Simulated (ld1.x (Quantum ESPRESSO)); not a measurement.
**A TM potential for Tm, from input to tests**

Do these settings give a usable potential? It is generated, then checked for transferability, scattering, ghosts and hardness.

Method: ld1.x (Quantum ESPRESSO) 7.5, PBEsol, scalar-relativistic.

**1. The design**

The settings as typed:

```json
{
  "element": "thulium (Tm, Z = 69)",
  "type": "norm-conserving Troullier–Martins (Kleinman–Bylander form)",
  "frozen core": "[Xe]",
  "valence charge": "15",
  "reference configuration": "4f13 5d0 6s2 6p0",
  "partial waves": "6s (bound): rc 3.30 bohr; 6p (bound, empty): rc 4.10 bohr; 4f (bound): rc 1.30 bohr; 5d (bound, empty): rc 2.55 bohr",
  "local potential": "the d channel",
  "core correction": "a·sin(br)/r model core inside 1.15 bohr"
}
```

An earlier all-electron run gives the scale for the radii.

All-electron outer shells of the reference configuration (PBEsol, scalar-relativistic, ld1.x):

| shell | level (eV) | outermost node (bohr) | outermost maximum (bohr) |
| --- | --- | --- | --- |
| 5s | -53.42 | 0.59 | 1.10 |
| 5p | -26.94 | 0.64 | 1.26 |
| 6s | -3.89 | 1.49 | 3.33 |
| 4f | -3.14 | – | 0.50 |
| 6p | -1.10 | 1.84 | 4.67 |
| 5d | -0.80 | 0.72 | 2.10 |

**2. The generation run**

Tm.in reads:

```
 &input
   title='Tm', zed=69., rel=1, dft='PBESOL', iswitch=3,
   config='[Xe] 4f13 5d0 6s2 6p0',
   nld=4, rlderiv=4.45, eminld=-2.0, emaxld=5.0, deld=0.02
 /
 &inputp
   pseudotype=2, tm=.true., lloc=2,
   nlcc=.true., rcore=1.15,
   file_pseudopw='Tm.UPF', file_wfcaegen='ae.wfc', file_wfcncgen='nc.wfc', file_beta='beta', file_chi='chi'
 /
4
6S  1  0   2.00   0.00  3.30  3.30  0.0
6P  2  1   0.00   0.00  4.10  4.10  0.0
4F  4  3  13.00   0.00  1.30  1.30  0.0
5D  3  2   0.00   0.00  2.55  2.55  0.0
 &test
   configts(1)='4f13 5d0 6s2 6p0'
 /
```

Run with:

```
ld1.x < Tm.in > Tm.out
```

Output in Tm.out (without the banner and most projector matrices):

```text
     Program LD1 v.7.5
     --------------------------- All-electron run ----------------------------

     Tm
     scalar relativistic calculation

     atomic number is 69.00
     dft =PBESOL   lsd =0 sic =0 latt =0  beta=0.20 tr2=1.0E-14
     Exchange-correlation= PBESOL
                           (   1   4  10   8   0   0   0)
     mesh =1269 r(mesh) = 101.07810 a.u. xmin = -7.00 dx = 0.01250
     1 Ry =  13.60569312 eV, c = 137.03599908

     n l     nl                  e(Ry)          e(Ha)          e(eV)
     1 0     1S 1( 2.00)     -4356.1639     -2178.0819    -59268.6290
     2 0     2S 1( 2.00)      -734.9716      -367.4858     -9999.7985
     2 1     2P 1( 6.00)      -648.9680      -324.4840     -8829.6601
     3 0     3S 1( 2.00)      -165.1639       -82.5819     -2247.1691
     3 1     3P 1( 6.00)      -139.1267       -69.5634     -1892.9157
     4 0     4S 1( 2.00)       -32.5141       -16.2571      -442.3770
     4 1     4P 1( 6.00)       -23.9586       -11.9793      -325.9733
     3 2     3D 1(10.00)      -106.9820       -53.4910     -1455.5644
     5 0     5S 1( 2.00)        -3.9264        -1.9632       -53.4213
     5 1     5P 1( 6.00)        -1.9798        -0.9899       -26.9362
     4 2     4D 1(10.00)       -12.6034        -6.3017      -171.4787
     4 3     4F 1(13.00)        -0.2306        -0.1153        -3.1375
     5 2     5D 1( 0.00)        -0.0590        -0.0295        -0.8029
     6 0     6S 1( 2.00)        -0.2860        -0.1430        -3.8919
     6 1     6P 1( 0.00)        -0.0808        -0.0404        -1.0987

     final scf error:  2.8E-15 reached in  34 iterations

     Etot =  -27126.386792 Ry,  -13563.193396 Ha, -369073.294224 eV

     Ekin =   29486.387552 Ry,   14743.193776 Ha,  401182.740335 eV
     Encl =  -66686.233853 Ry,  -33343.116926 Ha, -907312.433327 eV
     Eh   =   10635.161712 Ry,    5317.580856 Ha,  144698.746561 eV
     Exc  =    -561.702202 Ry,    -280.851101 Ha,   -7642.347793 eV

     normalization and overlap integrals

     s(1S/1S) =  1.000000  <r> =   0.0200  <r2> =    0.0005  r(max) =   0.0126
     s(2S/2S) =  1.000000  <r> =   0.0849  <r2> =    0.0085  r(max) =   0.0718
     s(2P/2P) =  1.000000  <r> =   0.0754  <r2> =    0.0069  r(max) =   0.0588
     s(3S/3S) =  1.000000  <r> =   0.2210  <r2> =    0.0558  r(max) =   0.2026
     s(3P/3P) =  1.000000  <r> =   0.2204  <r2> =    0.0563  r(max) =   0.2001
     s(4S/4S) =  1.000000  <r> =   0.4979  <r2> =    0.2800  r(max) =   0.4623
     s(4P/4P) =  1.000000  <r> =   0.5286  <r2> =    0.3180  r(max) =   0.4860
     s(3D/3D) =  1.000000  <r> =   0.1999  <r2> =    0.0469  r(max) =   0.1638
     s(5S/5S) =  1.000000  <r> =   1.2301  <r2> =    1.7066  r(max) =   1.0952
     s(5P/5P) =  1.000000  <r> =   1.4734  <r2> =    2.4817  r(max) =   1.2566
     s(4D/4D) =  1.000000  <r> =   0.5718  <r2> =    0.3798  r(max) =   0.4983
     s(4F/4F) =  1.000001  <r> =   0.8111  <r2> =    0.9287  r(max) =   0.4983
     s(5D/5D) =  1.000000  <r> =   3.7196  <r2> =   18.3534  r(max) =   2.0978
     s(6S/6S) =  1.000000  <r> =   3.9540  <r2> =   17.8552  r(max) =   3.3314
     s(6P/6P) =  1.000000  <r> =   5.8078  <r2> =   39.2421  r(max) =   4.6688

     ------------------------ End of All-electron run ------------------------

     --------------------- Generating NC pseudopotential ---------------------

      Generating local pot.: lloc=2, matching radius rcloc =   2.5500

      Computing core charge for nlcc:

       r > 1.15 : true rho core
       r < 1.15 : rho core = a sin(br)/r    a=   9.61  b=   1.94

      Integrated core pseudo-charge :  11.15

      Wfc   6S  rcut= 3.290  Using Troullier-Martins method

      Wfc   6P  rcut= 4.120  Using Troullier-Martins method

      Wfc   4F  rcut= 1.305  Using Troullier-Martins method

     ------------------- End of pseudopotential generation -------------------

     [... the all-electron block is printed once more ...]


     Computing logarithmic derivative in   4.46899
     Computing logarithmic derivative in   4.46899
     Computing the partial wave expansion
     R is outside the sphere for l=    0 j= 0.00
     R is outside the sphere for l=    1 j= 0.00
       no projector for channel:   2
     R is outside the sphere for l=    3 j= 0.00

     ---------------------- Testing the pseudopotential ----------------------

     Tm
     scalar relativistic calculation

     atomic number is 69.00   valence charge is 15.00
     dft =PBESOL   lsd =0 sic =0 latt =0  beta=0.20 tr2=1.0E-14
     mesh =1269 r(mesh) = 101.07810 xmin = -7.00 dx = 0.01250

     n l     nl             e AE (Ry)        e PS (Ry)    De AE-PS (Ry)
     4 3     4F   1(13.00)       -0.23060       -0.23060       -0.00000
     3 2     5D   1( 0.00)       -0.05901       -0.05901        0.00000
     1 0     6S   1( 2.00)       -0.28605       -0.28605        0.00000
     2 1     6P   1( 0.00)       -0.08075       -0.08075       -0.00000

     eps = 7.0E-15  iter =  9

     Etot =  -27126.386792 Ry,  -13563.193396 Ha, -369073.294224 eV
     Etotps =  -211.990049 Ry,    -105.995025 Ha,   -2884.271556 eV

     Ekin =     429.479870 Ry,     214.739935 Ha,    5843.371317 eV
     Encl =    -450.780154 Ry,    -225.390077 Ha,   -6133.176440 eV
     Ehrt =     199.905994 Ry,      99.952997 Ha,    2719.859612 eV
     Ecxc =     -47.697962 Ry,     -23.848981 Ha,    -648.963827 eV
     (Ecc =     -13.930078 Ry,      -6.965039 Ha,    -189.528362 eV)
     Epseu=    -342.897798 Ry,    -171.448899 Ha,   -4665.362218 eV

     ---------------------- End of pseudopotential test ----------------------
```

Wall time 2.6 s (1 thread of Neoverse-V1, shared host). This counts the later configuration tests of the new file too.

Partial waves on a coarse radial grid (AE all-electron, PS pseudo):

| r (bohr) | 4f AE | 4f PS | 5d AE | 5d PS |
| --- | --- | --- | --- | --- |
| 0.205 | 0.5296 | 0.1051 | 0.0464 | 0.0040 |
| 0.410 | 1.0935 | 0.8235 | -0.1873 | 0.0298 |
| 0.615 | 1.0843 | 1.2958 | -0.0935 | 0.0890 |
| 0.820 | 0.9007 | 1.0354 | 0.0953 | 0.1776 |
| 1.025 | 0.7148 | 0.7322 | 0.2560 | 0.2785 |
| 1.230 | 0.5628 | 0.5629 | 0.3682 | 0.3706 |
| 1.435 | 0.4450 | 0.4450 | 0.4391 | 0.4395 |
| 1.640 | 0.3547 | 0.3547 | 0.4800 | 0.4817 |
| 1.845 | 0.2853 | 0.2853 | 0.5005 | 0.5021 |
| 2.050 | 0.2318 | 0.2318 | 0.5075 | 0.5082 |
| 2.255 | 0.1901 | 0.1901 | 0.5061 | 0.5062 |
| 2.460 | 0.1573 | 0.1573 | 0.4996 | 0.4996 |
| 2.665 | 0.1314 | 0.1314 | 0.4901 | 0.4901 |
| 2.870 | 0.1107 | 0.1107 | 0.4789 | 0.4789 |
| 3.075 | 0.0940 | 0.0940 | 0.4668 | 0.4668 |
| 3.280 | 0.0804 | 0.0804 | 0.4541 | 0.4541 |
| 3.485 | 0.0691 | 0.0691 | 0.4407 | 0.4407 |
| 3.690 | 0.0597 | 0.0597 | 0.4269 | 0.4269 |
| 3.895 | 0.0518 | 0.0518 | 0.4127 | 0.4127 |
| 4.100 | 0.0451 | 0.0451 | 0.3981 | 0.3981 |
| 4.305 | 0.0394 | 0.0394 | 0.3833 | 0.3833 |
| 4.510 | 0.0345 | 0.0345 | 0.3682 | 0.3682 |
| 4.715 | 0.0302 | 0.0302 | 0.3531 | 0.3531 |
| 4.920 | 0.0266 | 0.0266 | 0.3380 | 0.3380 |
| 5.125 | 0.0233 | 0.0233 | 0.3229 | 0.3229 |
| 5.330 | 0.0205 | 0.0205 | 0.3080 | 0.3080 |

[end of part 1 of 2]
